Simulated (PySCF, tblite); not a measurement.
# C₃H₂BBrF₂: geometry, infrared bands, NMR shifts and spin-spin couplings

What infrared bands, NMR shifts and spin-spin couplings should C₃H₂BBrF₂ (`FBC#C[C@@H](F)Br`) show?

Computed with tblite 0.8.0 and PySCF 2.14.0, with density-fitted response routines of our own, on a single molecule in the gas phase. Atoms count from 0, in the outputs and in this text.

## 1. The molecule as given

9 atoms, charge 0, multiplicity 1; geometry from: force field or distance geometry start.

Bonds of the start (Å): F0–B1 1.46, B1–C2 1.53, C2–C3 1.23, C3–C4 1.47, C4–F5 1.37, C4–Br6 1.94, B1–H7 1.20, C4–H8 1.11.

## 2. Relaxing the molecule with GFN2-xTB

What the job is given:

```
{"job": {"kind": "relax", "xc": "GFN2-xTB", "basis": "xTB"}, "charge": 0, "multiplicity": 1}
F      2.869100     1.622100     0.135400
B      2.313700     0.277900    -0.004500
C      0.829800     0.022700    -0.253700
C     -0.367600    -0.148500    -0.469000
C     -1.804900    -0.374900    -0.684800
F     -2.227000    -1.252300     0.276500
Br    -2.717300     1.327200    -0.495900
H      3.043100    -0.648100    -0.201700
H     -1.925400    -0.819900    -1.696300
```

Command:

```bash
$ OMP_NUM_THREADS=1 python probes_run.py task.json out
```

One launch serves the whole session: the jobs run in the order shown.

What it wrote:

```text
step      E/eV     max force
  0    -603.43755    3.775
  1    -603.69569    3.833
  2    -603.42741    9.242
  3    -603.89040    1.232
  4    -603.92898    0.625
  5    -603.95048    0.378
  6    -603.95445    0.239
  7    -603.96072    0.160
  8    -603.96159    0.126
  9    -603.96256    0.107
 10    -603.96306    0.104
 11    -603.96398    0.131
 12    -603.96474    0.116
 13    -603.96533    0.057
 14    -603.96568    0.055
 15    -603.96598    0.065
 16    -603.96626    0.059
 17    -603.96648    0.044
 18    -603.96665    0.036
 19    -603.96683    0.063
 20    -603.96702    0.070
 21    -603.96717    0.046
 22    -603.96727    0.034
 23    -603.96739    0.038
 24    -603.96755    0.065
 25    -603.96775    0.075
 26    -603.96794    0.057
 27    -603.96810    0.034
 28    -603.96827    0.052
 29    -603.96848    0.060
 30    -603.96869    0.048
 31    -603.96884    0.035
 32    -603.96897    0.035
 33    -603.96914    0.051
 34    -603.96945    0.081
 35    -603.96990    0.091
 36    -603.97036    0.061
 37    -603.97069    0.047
 38    -603.97093    0.054
 39    -603.97129    0.087
 40    -603.97192    0.101
 41    -603.97268    0.085
 42    -603.97311    0.056
 43    -603.97308    0.092
 44    -603.97351    0.041
 45    -603.97366    0.044
 46    -603.97418    0.053
 47    -603.97465    0.056
 48    -603.97536    0.074
 49    -603.97625    0.094
 50    -603.97756    0.105
 51    -603.97834    0.219
 52    -603.97877    0.355
 53    -603.98194    0.089
 54    -603.98323    0.066
 55    -603.98494    0.151
 56    -603.98542    0.094
 57    -603.98698    0.092
 58    -603.98805    0.085
 59    -603.98869    0.091
 60    -603.98907    0.082
 61    -603.98978    0.096
 62    -603.99047    0.111
 63    -603.99090    0.175
 64    -603.99141    0.198
 65    -603.99237    0.099
 66    -603.99291    0.076
 67    -603.99338    0.087
 68    -603.99382    0.042
 69    -603.99413    0.058
 70    -603.99438    0.060
 71    -603.99447    0.029
 72    -603.99455    0.018
 73    -603.99460    0.016
 74    -603.99462    0.010
 75    -603.99463    0.009
```

Step by step: (not every step is listed) (the energy doesn't fall at every step)

| step | energy from step 0 (eV) | largest force (eV/Å) |
| --- | --- | --- |
| 0 | 0.0000 | 3.7752 |
| 1 | -0.2581 | 3.8328 |
| 2 | 0.0101 | 9.2419 |
| 3 | -0.4529 | 1.2323 |
| 4 | -0.4914 | 0.6247 |
| 5 | -0.5129 | 0.3783 |
| 6 | -0.5169 | 0.2390 |
| 7 | -0.5232 | 0.1599 |
| 8 | -0.5240 | 0.1263 |
| 14 | -0.5281 | 0.0555 |
| 20 | -0.5295 | 0.0699 |
| 26 | -0.5304 | 0.0567 |
| 32 | -0.5314 | 0.0349 |
| 38 | -0.5334 | 0.0540 |
| 44 | -0.5360 | 0.0408 |
| 50 | -0.5400 | 0.1047 |
| 56 | -0.5479 | 0.0939 |
| 62 | -0.5529 | 0.1109 |
| 68 | -0.5563 | 0.0419 |
| 70 | -0.5568 | 0.0602 |
| 71 | -0.5569 | 0.0289 |
| 72 | -0.5570 | 0.0177 |
| 73 | -0.5571 | 0.0164 |
| 74 | -0.5571 | 0.0103 |
| 75 | -0.5571 | 0.0091 |

Close pairs (by a distance rule), those that changed most:

| bond | before (Å) | after (Å) | change (Å) |
| --- | --- | --- | --- |
| F0–B1 | 1.461 | 1.311 | -0.150 |
| C4–Br6 | 1.940 | 1.989 | +0.049 |
| C3–C4 | 1.471 | 1.439 | -0.032 |
| B1–H7 | 1.195 | 1.172 | -0.023 |
| C2–C3 | 1.229 | 1.208 | -0.021 |
| C4–F5 | 1.368 | 1.353 | -0.015 |
| C4–H8 | 1.112 | 1.097 | -0.014 |
| B1–C2 | 1.526 | 1.516 | -0.010 |

The final coordinates are the input of the step that follows.

## 3. Vibrational analysis with GFN2-xTB

What the job is given:

```
{"job": {"kind": "ir", "xc": "GFN2-xTB", "basis": "xTB"}, "charge": 0, "multiplicity": 1}
F      2.907879     1.274452    -0.678868
B      2.316294     0.292632    -0.043209
C      0.842615     0.039466    -0.295832
C     -0.329332    -0.152639    -0.515573
C     -1.738049    -0.367887    -0.715411
F     -2.188666    -1.480853    -0.090913
Br    -2.738004     1.185595     0.021534
H      2.952150    -0.352755     0.700570
H     -2.011326    -0.432018    -1.776348
```

What it wrote:

```text
mode    cm-1     km/mol
  1      33.0      2.78
  2      63.0      0.33
  3     106.6      3.33
  4     172.8      0.24
  5     214.8      2.54
  6     270.7     17.03
  7     366.1      0.67
  8     463.1      6.78
  9     538.5     27.24
 10     608.1      4.58
 11     715.9    108.62
 12     764.6      3.08
 13     999.3    105.21
 14    1030.3     98.48
 15    1114.8     15.91
 16    1145.0     26.83
 17    1243.7     10.76
 18    1302.6    489.73
 19    2301.0     69.40
 20    2634.3     97.14
 21    2899.5      3.54
```

The strongest bands and the atoms that carry them (share of the mass-weighted mode):

```
cm⁻¹  km/mol                               atoms
 538    27.2  C3 34 %, F5 23 %, C2 12 %, B1 11 %
 716   108.6                    H7 53 %, B1 39 %
 999   105.2           C4 36 %, H7 28 %, F5 23 %
1030    98.5                    H7 52 %, C4 16 %
1145    26.8           H8 37 %, C4 26 %, C2 10 %
1303   489.7                    B1 64 %, F0 19 %
2301    69.4                    C3 51 %, C2 48 %
2634    97.1                             H7 92 %
```

## 4. NMR shieldings: PBE0/pcSseg-1

The job, as its differences from that of step 3:

```diff
@@ -1,2 +1,2 @@
-{"job": {"kind": "ir", "xc": "GFN2-xTB", "basis": "xTB"}, "charge": 0, "multiplicity": 1}
+{"job": {"kind": "nmr", "xc": "PBE0", "basis": "pcSseg-1"}, "charge": 0, "multiplicity": 1}
 F      2.907879     1.274452    -0.678868
```

With the program's defaults for keys left out, this is: GIAO PBE0/pcSseg-1 NMR shielding, non-relativistic, gas phase.

What it wrote:

```text
coarse grid: 43600 points
cycle   1  E = -2913.1178588658  dE = -2.800e-01  |g| = 9.777e-01  |ddm| = 3.426e+00
cycle   2  E = -2912.9550168744  dE =  1.628e-01  |g| = 1.232e+00  |ddm| = 1.787e+00
cycle   3  E = -2913.1957916078  dE = -2.408e-01  |g| = 3.505e-01  |ddm| = 1.251e+00
cycle   4  E = -2913.2166125008  dE = -2.082e-02  |g| = 1.706e-01  |ddm| = 3.778e-01
cycle   5  E = -2913.2233946186  dE = -6.782e-03  |g| = 3.351e-02  |ddm| = 1.308e-01
cycle   6  E = -2913.2235694796  dE = -1.749e-04  |g| = 6.179e-03  |ddm| = 2.922e-02
cycle   7  E = -2913.2235783505  dE = -8.871e-06  |g| = 1.602e-03  |ddm| = 7.768e-03
final grid: 91864 points
cycle   8  E = -2913.2235260593  dE =  2.821e-07  |g| = 2.080e-03  |ddm| = 4.372e-03
cycle   9  E = -2913.2235252992  dE =  7.601e-07  |g| = 2.966e-03  |ddm| = 4.175e-03
cycle  10  E = -2913.2235268599  dE = -1.561e-06  |g| = 2.982e-04  |ddm| = 2.300e-03
cycle  11  E = -2913.2235268782  dE = -1.833e-08  |g| = 9.995e-05  |ddm| = 2.987e-04
cycle  12  E = -2913.2235268805  dE = -2.320e-09  |g| = 1.615e-05  |ddm| = 8.466e-05
cycle  13  E = -2913.2235268806  dE = -6.548e-11  |g| = 2.471e-06  |ddm| = 1.510e-05
converged SCF energy = -2913.2235268806

GIAO shielding tensors (ppm)
atom      isotropic    diamagn.    paramagn.     s11        s22        s33       span
  0 F      178.196     466.033    -287.837    -39.628     71.679    502.537    542.165
  1 B       60.981     193.907    -132.926     21.509     64.784     96.649     75.140
  2 C       78.775     254.519    -175.744      1.847     17.361    217.116    215.269
  3 C       77.362     267.203    -189.841    -22.814      5.215    249.686    272.500
  4 C       91.405     236.857    -145.452     45.734     92.663    135.817     90.084
  5 F      316.635     471.800    -155.165    245.147    312.405    392.353    147.206
  6 Br    1674.945    3122.758   -1447.814    640.981   1446.831   2937.022   2296.042
  7 H       26.672      28.589      -1.918     24.713     25.918     29.384      4.671
  8 H       24.643      25.753      -1.109     21.241     23.326     29.364      8.123
```

It took 12 s on 1 thread of Intel Xeon 6975P-C, shared host; peak memory 0.68 GiB.

Shifts follow as δ = σ(reference) − σ, with reference shieldings (ppm) from runs at the same level and on the same kind of geometry: 1H TMS 31.72, 13C TMS 186.9, 19F CFCl3 170.9, 11B BF3·OEt2 100.1, 79Br HBr 2622. The references are single molecules in the gas phase, so shifts against H2O, NH3, PH3, H3PO4 or CFCl3 are not on the usual liquid scales and can be off by tens of ppm.

```csv
atoms,environment,σ (ppm),δ (ppm),δ scaled to CDCl3
C3,alkyne carbon,77.4,109.6,105.0
C2,alkyne carbon,78.8,108.2,103.6
C4,propargylic sp3 CH bonded to Br and F,91.4,95.5,76.5
H8,hydrogen on a propargylic sp3 CH bonded to Br and F,24.64,7.07,6.77
H7,"hydrogen on a boron bonded to C, F",26.67,5.05,–
F0,fluorine bonded to B,178.2,-7.3,–
F5,fluorine on an sp3 carbon,316.6,-145.7,–
B1,"boron bonded to C, F, H",61.0,39.1,–
Br6,bromine bonded to C,1675,947,–
```

The scaled column applies a straight-line fit of computed shieldings to shifts measured in CDCl3, with any fitted terms for Cl, Br or S neighbours, and one for carbons that bear F (root-mean-square error 0.16 ppm for H, 1.9 ppm for C).

Charges from the same density, by scheme (e):

| atoms | Mulliken | IAO | Hirshfeld | ESP fit |
| --- | --- | --- | --- | --- |
| F0 | -0.27 | -0.28 | -0.12 | -0.28 |
| B1 | 0.48 | 0.40 | 0.25 | 0.71 |
| C2 | -0.16 | -0.15 | -0.10 | -0.46 |
| C3 | 0.09 | -0.01 | -0.03 | 0.30 |
| C4 | 0.11 | 0.14 | 0.10 | -0.37 |
| F5 | -0.26 | -0.27 | -0.09 | -0.03 |
| Br6 | -0.11 | -0.03 | -0.04 | -0.01 |

Mayer bond orders: F0–B1 1.17, B1–C2 1.06, C2–C3 2.42, C3–C4 0.94, C4–F5 0.95, C4–Br6 1.08.

## 5. J couplings: B3LYP/pcSseg-1+pcJ-1

The job, as its differences from that of step 4:

```diff
@@ -1,2 +1,2 @@
-{"job": {"kind": "nmr", "xc": "PBE0", "basis": "pcSseg-1"}, "charge": 0, "multiplicity": 1}
+{"job": {"kind": "j", "xc": "B3LYP", "basis": "pcJ-1"}, "charge": 0, "multiplicity": 1}
 F      2.907879     1.274452    -0.678868
```

Method: B3LYP/pcJ-1 Br:pcSseg-1 indirect spin-spin coupling, non-relativistic, gas phase.

What it wrote:

```text
coarse grid: 43600 points
cycle   1  E = -2913.8522778913  dE = -3.310e-01  |g| = 1.037e+00  |ddm| = 3.196e+00
cycle   2  E = -2913.6372325111  dE =  2.150e-01  |g| = 1.392e+00  |ddm| = 1.732e+00
cycle   3  E = -2913.9296310643  dE = -2.924e-01  |g| = 4.001e-01  |ddm| = 1.274e+00
cycle   4  E = -2913.9546650011  dE = -2.503e-02  |g| = 2.092e-01  |ddm| = 3.909e-01
cycle   5  E = -2913.9647839863  dE = -1.012e-02  |g| = 4.268e-02  |ddm| = 1.484e-01
cycle   6  E = -2913.9650713505  dE = -2.874e-04  |g| = 8.963e-03  |ddm| = 3.491e-02
cycle   7  E = -2913.9650903745  dE = -1.902e-05  |g| = 2.025e-03  |ddm| = 1.011e-02
cycle   8  E = -2913.9650910099  dE = -6.354e-07  |g| = 8.527e-04  |ddm| = 2.068e-03
final grid: 91864 points
cycle   9  E = -2913.9650101210  dE =  1.414e-07  |g| = 1.376e-03  |ddm| = 2.121e-03
cycle  10  E = -2913.9650097080  dE =  4.130e-07  |g| = 2.192e-03  |ddm| = 2.577e-03
cycle  11  E = -2913.9650103938  dE = -6.858e-07  |g| = 8.781e-05  |ddm| = 1.556e-03
cycle  12  E = -2913.9650103953  dE = -1.489e-09  |g| = 2.585e-05  |ddm| = 8.577e-05
cycle  13  E = -2913.9650103955  dE = -1.523e-10  |g| = 9.245e-06  |ddm| = 2.395e-05
converged SCF energy = -2913.9650103955

Indirect spin-spin couplings (Hz)
  i      j    bonds     total        FC       PSO       DSO        SD
  0 F    1 B    1   -153.213   -82.321   -69.514     0.401    -1.780
  0 F    2 C    2     26.263    29.790    -3.780    -0.037     0.290
  0 F    3 C    3      8.428     8.848    -3.603    -0.198     3.380
  0 F    4 C    4     -2.732    -2.636     0.048    -0.065    -0.078
  0 F    5 F    5     11.547     9.894     0.713    -0.571     1.511
  0 F    7 H    2     63.862    70.366    -6.156    -1.619     1.271
  0 F    8 H    5      2.856     3.440    -0.117    -0.361    -0.107
  1 B    2 C    1    109.094   110.494    -1.906     0.291     0.215
  1 B    3 C    2     22.133    19.623     1.759    -0.093     0.843
  1 B    4 C    3      1.260     1.189     0.072    -0.020     0.019
  1 B    5 F    4     -2.820    -2.860     0.104    -0.117     0.053
  1 B    7 H    1    169.409   169.056    -1.342     1.002     0.694
  1 B    8 H    4     -0.649    -0.701     0.222    -0.182     0.012
  2 C    3 C    1    181.724   164.235     5.910     0.177    11.402
  2 C    4 C    2     13.293    12.572     0.595    -0.056     0.183
  2 C    5 F    3      3.273     7.283    -2.444    -0.213    -1.353
  2 C    7 H    2     24.585    24.781    -0.142    -0.071     0.017
  2 C    8 H    3      3.877     3.241     0.923    -0.307     0.019
  3 C    4 C    1     96.238    97.735    -2.496     0.370     0.629
  3 C    5 F    2     21.796    22.871    -2.548     0.113     1.360
  3 C    7 H    3      4.585     3.815     0.938    -0.251     0.083
  3 C    8 H    2     -0.409    -0.444    -0.160     0.092     0.103
  4 C    5 F    1   -328.705  -327.278   -12.693     1.131    10.134
  4 C    7 H    4      0.321     0.256     0.139    -0.095     0.020
  4 C    8 H    1    199.668   198.152    -0.635     1.580     0.571
  5 F    7 H    5      4.912     4.903     0.286    -0.266    -0.012
  5 F    8 H    2     57.395    56.389     4.451    -0.527    -2.918
```

It took 39 s on 1 thread of Intel Xeon 6975P-C, shared host; peak memory 0.95 GiB.


```csv
pair,bonds,J (Hz),Fermi contact (Hz)
C4–F5,1,-328.7,-327.3
C4–H8,1,199.7,198.2
C2–C3,1,181.7,164.2
B1–H7,1,169.4,169.1
F0–B1,1,-153.2,-82.3
B1–C2,1,109.1,110.5
C3–C4,1,96.2,97.7
F0–H7,2,63.9,70.4
F5–H8,2,57.4,56.4
F0–C2,2,26.3,29.8
C2–H7,2,24.6,24.8
B1–C3,2,22.1,19.6
C3–F5,2,21.8,22.9
C2–C4,2,13.3,12.6
F0–C3,3,8.4,8.8
C3–H7,3,4.6,3.8
C2–H8,3,3.9,3.2
C2–F5,3,3.3,7.3
B1–C4,3,1.3,1.2
B1–F5,4,-2.8,-2.9
F0–C4,4,-2.7,-2.6
```

The response was solved for the nuclei of B, C, F, H alone, so couplings that need other nuclei can be missing.

Quadrupole couplings from the field gradients of the same density:

```csv
atom,isotope,eQq/h (MHz),η
Br6,79Br,621.3,0.04
B1,11B,4.094,0.58
```

Shifts (PBE0/pcSseg-1, unscaled) and these couplings together give the proton spectrum at 400 MHz below. Couplings to quadrupolar nuclei are left out.

1H NMR δ 7.07 (dd, J = 57.4, 2.9 Hz, 1H), 5.05 (br, 1H).

## 6. Summary of results

```
                                            quantity                     value
           strongest single infrared mode (GFN2-xTB)     1303 cm⁻¹, 490 km/mol
                        zero-point energy (GFN2-xTB)             27.1 kcal/mol
              13C shifts against TMS (PBE0/pcSseg-1)    109.6, 108.2, 95.5 ppm
               1H shifts against TMS (PBE0/pcSseg-1)            7.07, 5.05 ppm
            19F shifts against CFCl3 (PBE0/pcSseg-1)          -7.3, -145.7 ppm
         11B shifts against BF3·OEt2 (PBE0/pcSseg-1)                  39.1 ppm
             79Br shifts against HBr (PBE0/pcSseg-1)                   947 ppm
largest coupling of the table (B3LYP/pcSseg-1+pcJ-1)  1J(C,F) C4–F5, -328.7 Hz
```

What this shows: Over 75 steps the energy fell by 0.557 eV; of the close pairs, F0–B1 changed most, 1.461 to 1.311 Å. All 21 modes are real, so the xTB geometry is a minimum. The strongest single mode, at 1303 cm⁻¹, moves mainly B1. GFN2-xTB is a fitted tight-binding method: band positions and strengths are rough. Its intensities can rank the bands wrongly. C4 stands next to heavy halogen, whose spin-orbit shielding this run leaves out, so the computed shift lies too far downfield, most of all for carbon beside Br or I. H8 (hydrogen on a propargylic sp3 CH bonded to Br and F) lies farthest downfield among hydrogen, at 7.07 ppm; its carbon carries Br and F, which withdraws density. At PBE0/pcSseg-1: The widest tensor belongs to Br6: span 2296 ppm, with a paramagnetic part of -1448 ppm. In the run at B3LYP/pcSseg-1+pcJ-1, the largest coupling of the table is C4–F5, -328.7 Hz, of which the Fermi-contact term gives -327.3 Hz. Density functionals describe couplings to fluorine poorly, F–F couplings above all, so those rows are rough. Spin-orbit coupling is left out, which matters for shieldings and couplings at and beside the heavy atoms.
